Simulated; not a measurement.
# BHLYP/6-311+G(d,p) run of SiHClF2 (SMILES F[SiH](F)Cl)

What is the vertical ionisation energy of SiHClF2 at BHLYP/6-311+G**? 

Program for the calculation: unnamed code.

44 further runs of the same task are left out: 44 set aside as unsound or not needed. Runs told in other sessions of the task aren't counted.

### 1 The system as given

SiHClF2: 5 atoms, total charge 0, spin state singlet. As SMILES, `F[SiH](F)Cl`. Geometry: relaxed at PBE0-D4/def2-TZVP.

Bond lengths: F1–Si2 1.577 Å, Si2–F3 1.577 Å, Si2–Cl4 2.018 Å, Si2–H5 1.465 Å. Angles: F1–Si2–F3 107.6°, F1–Si2–Cl4 109.0°, F3–Si2–Cl4 109.0°, F1–Si2–H5 109.8°, F3–Si2–H5 109.8°, Cl4–Si2–H5 111.5°.

### 2 A single-point energy at BHLYP/6-311+G(d,p)

Input file molecule.yaml:

```yaml
crystal:
  periodic: [false, false, false]
  atoms:
    - {symbol: F, position_ang: [-0.339600, -0.621400, 1.420100]}
    - {symbol: Si, position_ang: [0.095900, -0.000200, 0.037800]}
    - {symbol: F, position_ang: [-0.033500, 1.566800, 0.156500]}
    - {symbol: Cl, position_ang: [-1.157500, -0.656000, -1.401500]}
    - {symbol: H, position_ang: [1.484600, -0.363000, -0.254200]}
basis:
  gaussian:
    orbitals: 6-311+G_st__st_-spherical.json
output:
  orbitals: {seedname: orbitals}
accuracy: high
hamiltonian:
  xc: {name: BHLYP}
```

The basis set 6-311+G** is read from a file made from the Basis Set Exchange's data (not shown).

The run is started by

```console
dft run molecule.yaml --threads 1 --pin off --max-ram 3480MiB --events-out events.jsonl --progress --plain --runs-dir runs
```

What it wrote:

```text
Warning: RAYON_NUM_THREADS=1 ignored (pool sized by the plan → 1); use --threads N
Functional definition: BHLYP
  name "BHLYP"
  parameter a = 0.5
  exchange = (1 - a)*b88_x + a*exact_x
  correlation = lyp_c
1916 factors; integrals over basis functions are off by at most 4.4e-9 eV
mean field evaluation 1: about -25852.6380 eV, gradient 4.3e1 eV
mean field evaluation 2: about -25851.8549 eV, gradient 5.1e1 eV
mean field evaluation 4: about -25855.1846 eV, gradient 8.8e-1 eV
mean field evaluation 8: about -25855.2349 eV, gradient 4.0e-2 eV
mean field evaluation 16: about -25855.2350 eV, gradient 3.8e-6 eV
mean field -25855.23495326 eV, -950.1623592244 hartree, gradient 3.4e-8 eV, S^2 0.000000; 0 other end points of the search recorded, 0 dependent functions left out
reference -25855.23498292 eV, -950.1623603146 hartree; 25, 25 occupied and 85, 85 virtual orbitals, 1916 factors
Total energy: -25855.23498292 eV, -950.1623603146 hartree
```


### 3 The doublet cation

Input file input.yaml:

```yaml
crystal:
  periodic: [false, false, false]
  atoms:
    - {symbol: F, position_ang: [-0.339600, -0.621400, 1.420100]}
    - {symbol: Si, position_ang: [0.095900, -0.000200, 0.037800]}
    - {symbol: F, position_ang: [-0.033500, 1.566800, 0.156500]}
    - {symbol: Cl, position_ang: [-1.157500, -0.656000, -1.401500]}
    - {symbol: H, position_ang: [1.484600, -0.363000, -0.254200]}
basis:
  gaussian:
    orbitals: 6-311+G_st__st_-spherical.json
total_charge: 1
magnetization:
  spin_polarized: true
  initial_magnetization: 1
hamiltonian:
  xc: {name: BHLYP}
accuracy: high
output: {orbitals: {seedname: orbitals}}
```

The basis set 6-311+G** is read from a file made from the Basis Set Exchange's data (not shown).

The run is started by

```console
dft run input.yaml --threads 1 --pin off --max-ram 3480MiB --events-out events.jsonl --progress --plain --runs-dir runs
```

What it wrote:

```text
Warning: RAYON_NUM_THREADS=1 ignored (pool sized by the plan → 1); use --threads N
[... 5 set-up lines as earlier in the session ...]
1916 factors; integrals over basis functions are off by at most 4.4e-9 eV
mean field evaluation 1: about -25833.6516 eV, gradient 5.5e1 eV
mean field evaluation 2: about -25811.3400 eV, gradient 9.4e1 eV
mean field evaluation 4: about -25842.2767 eV, gradient 4.3e0 eV
mean field evaluation 8: about -25842.4097 eV, gradient 1.8e-1 eV
mean field evaluation 16: about -25842.4109 eV, gradient 7.3e-3 eV
mean field evaluation 32: about -25842.4109 eV, gradient 3.4e-5 eV
mean field -25842.41087409 eV, -949.6910830075 hartree, gradient 2.8e-8 eV, S^2 0.756652; 4 other end points of the search recorded, 0 dependent functions left out
reference -25842.41090435 eV, -949.6910841195 hartree; 25, 24 occupied and 85, 86 virtual orbitals, 1916 factors
Total energy: -25842.41090435 eV, -949.6910841195 hartree
```


### 4 Results

Level: BHLYP/6-311+G**.

| quantity | value |
| --- | --- |
| singlet SiHClF2: total energy | -950.16236 Eh |
| singlet SiHClF2: HOMO energy | -11.43 eV |
| singlet SiHClF2: LUMO energy | 0.58 eV |
| singlet SiHClF2: HOMO–LUMO gap | 12.01 eV |
| doublet cation: total energy | -949.69108 Eh |
| doublet cation: HOMO energy (highest over α and β) | -18.84 eV |
| doublet cation: LUMO energy (lowest over α and β) | -14.26 eV |
| doublet cation: ⟨S²⟩ | 0.757 |
| vertical ionisation energy (to the doublet cation) | 12.824 eV |

Removing an electron at fixed nuclei costs 12.82 eV (296 kcal/mol). −ε(HOMO) before ionisation, 11.43 eV, is 1.39 eV below this ionisation energy.

Run times: of two timed runs behind this (inputs of 5 atoms), the shorter took 7.5 s of wall time and the longer 44 s, on one thread of Arm Neoverse V2. The hosts were shared, so the times are rough. The program was a development build.
